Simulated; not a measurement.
# ClFH4Si2: rigid scan of one bond length

A script is to give a rigid scan of one bond length; the system is ClFH4Si2. SMILES: F[SiH]([SiH3])Cl.

Program: the Python package of the program. Level of theory: PBE/6-31G*. These are calculated values, not measurements.

## Step 1: Starting point

Bond lengths: F1–Si2 1.555 Å, Si2–Si3 2.280 Å, Si2–Cl4 2.006 Å, Si2–H5 1.498 Å, Si3–H6 1.524 Å, Si3–H7 1.517 Å, Si3–H8 1.436 Å. Angles: F1–Si2–Si3 109.5°, F1–Si2–Cl4 111.5°, F1–Si2–H5 109.2°, Si3–Si2–Cl4 110.5°, Si3–Si2–H5 111.6°, Cl4–Si2–H5 104.5°, Si2–Si3–H6 110.8°, Si2–Si3–H7 112.0°, Si2–Si3–H8 114.4°, H6–Si3–H7 104.3°, H6–Si3–H8 106.7°, H7–Si3–H8 108.0°.

Input file clfh4si2.xyz:

```xyz
8

F    -1.32370    1.77600    0.18130
Si   -0.44250    0.80390   -0.65400
Si    0.47190   -0.76730    0.72270
Cl   -1.49860   -0.07290   -2.11680
H     0.61290    1.58840   -1.37220
H     1.35490   -0.11410    1.77930
H     1.40620   -1.70100   -0.02300
H    -0.48890   -1.57010    1.42680
```

## Step 2: The script

File clfh4si2.py:

```python
'''Stretching a bond of ClFH4Si2, the rest held rigid.'''

import dft as az
import numpy as np

BASIS_SET = '6-31G*'
FUNCTIONAL = 'pbe'

clfh4si2 = az.Crystal.molecule_from_extxyz('clfh4si2.xyz')

symbols = [site.symbol for site in clfh4si2.cartesian_sites]
start = np.array([site.position_ang for site in clfh4si2.cartesian_sites])
axis = (start[5] - start[2]) / np.linalg.norm(start[5] - start[2])
moving = [5]
lengths, energies = [1.3, 1.4, 1.52, 1.68, 1.91, 2.29, 2.74, 3.35], []
for length in lengths:
    xyz = start.copy()
    xyz[moving] += (length - np.linalg.norm(start[5] - start[2])) * axis
    point = az.Crystal.molecule()
    for symbol, place in zip(symbols, xyz):
        point = point.atom(symbol, place.tolist())
    calc = (
        point.calculation()
        .basis(gaussian=BASIS_SET)
        .functional(FUNCTIONAL)
    )
    rep = calc.run(threads=1).report
    energies.append(rep['free_energy_ev'])
    print(f'r = {length:6.3f} A  E = {energies[-1]:.5f} eV  <S^2> = {abs(rep["mean_field"]["state"]["spin_squared"]):.3f}')

print('energy above the lowest point (eV):', [round(e - min(energies), 3) for e in energies])
```

## Step 3: The input behind the calls

The package turns the script's settings into the engine's input (first run):

```yaml
crystal:
  periodic: [false, false, false]
  atoms:
    - { symbol: F, position_ang: [-1.3237, 1.776, 0.1813] }
    - { symbol: Si, position_ang: [-0.4425, 0.8039, -0.654] }
    - { symbol: Si, position_ang: [0.4719, -0.7673, 0.7227] }
    - { symbol: Cl, position_ang: [-1.4986, -0.0729, -2.1168] }
    - { symbol: H, position_ang: [0.6129, 1.5884, -1.3722] }
    - { symbol: H, position_ang: [1.225084935150228, -0.21013080448456523, 1.62396296996572] }
    - { symbol: H, position_ang: [1.4062, -1.701, -0.023] }
    - { symbol: H, position_ang: [-0.4889, -1.5701, 1.4268] }
basis:
  gaussian:
    orbitals: "6-31G*"
hamiltonian:
  xc: pbe
```

## Step 4: Running it

Started as:

```
$ python clfh4si2.py
```

The program printed:

```text
r =  1.300 A  E = -31044.28136 eV  <S^2> = 0.000
r =  1.400 A  E = -31044.66005 eV  <S^2> = 0.000
r =  1.520 A  E = -31044.76660 eV  <S^2> = 0.000
r =  1.680 A  E = -31044.56625 eV  <S^2> = 0.000
r =  1.910 A  E = -31043.96945 eV  <S^2> = 0.000
r =  2.290 A  E = -31042.83451 eV  <S^2> = 0.000
r =  2.740 A  E = -31041.69579 eV  <S^2> = 0.000
r =  3.350 A  E = -31040.65364 eV  <S^2> = 0.000
energy above the lowest point (eV): [0.485, 0.107, 0.0, 0.2, 0.797, 1.932, 3.071, 4.113]
```

It took 15 s on 1 thread of Arm Neoverse V2, shared host; peak memory 0.19 GiB.

## Step 5: Inputs of later runs

The engine's inputs for some of the other runs:

Run 3, against run 1:

```diff
@@ -9 +9 @@
-    - { symbol: H, position_ang: [1.225084935150228, -0.21013080448456523, 1.62396296996572] }
+    - { symbol: H, position_ang: [1.352547001098728, -0.11584063293579938, 1.7764843956522267] }
```

Run 7, against run 1:

```diff
@@ -9 +9 @@
-    - { symbol: H, position_ang: [1.225084935150228, -0.21013080448456523, 1.62396296996572] }
+    - { symbol: H, position_ang: [2.059382094085865, 0.40704122747099336, 2.6222850290046718] }
```

Run 8, against run 1:

```diff
@@ -9 +9 @@
-    - { symbol: H, position_ang: [1.225084935150228, -0.21013080448456523, 1.62396296996572] }
+    - { symbol: H, position_ang: [2.4127996405794336, 0.6684821576743896, 3.045185345680894] }
```

## Step 6: The engine's runs

The 8 runs, in the order started:

| run | distance (Å) | energy from run 3 (eV) | SCF cycles | CPU time (s) |
| --- | --- | --- | --- | --- |
| 1 | 1.30 | 0.4852 | 16 | 1.8 |
| 2 | 1.40 | 0.1065 | 16 | 1.8 |
| 3 | 1.52 | 0.0000 | 16 | 1.8 |
| 4 | 1.68 | 0.2004 | 16 | 1.8 |
| 5 | 1.91 | 0.7971 | 15 | 1.7 |
| 6 | 2.29 | 1.9321 | 15 | 1.7 |
| 7 | 2.74 | 3.0708 | 18 | 2.1 |
| 8 | 3.35 | 4.1130 | 10 | 2 |

## Step 7: Results

```
                  quantity     value
             runs compared         8
           range of energy  4.113 eV
lowest point, distance (Å)      1.52
```

**Reading.** The lowest point, at 1.52, lies inside the range. The ends stand 0.485 and 4.11 eV above it. The rest of the molecule is held rigid at a force-field or estimated start geometry, and the basis set is modest; single-reference methods fail as a bond breaks. The orbitals are restricted, so S² is zero by construction. 
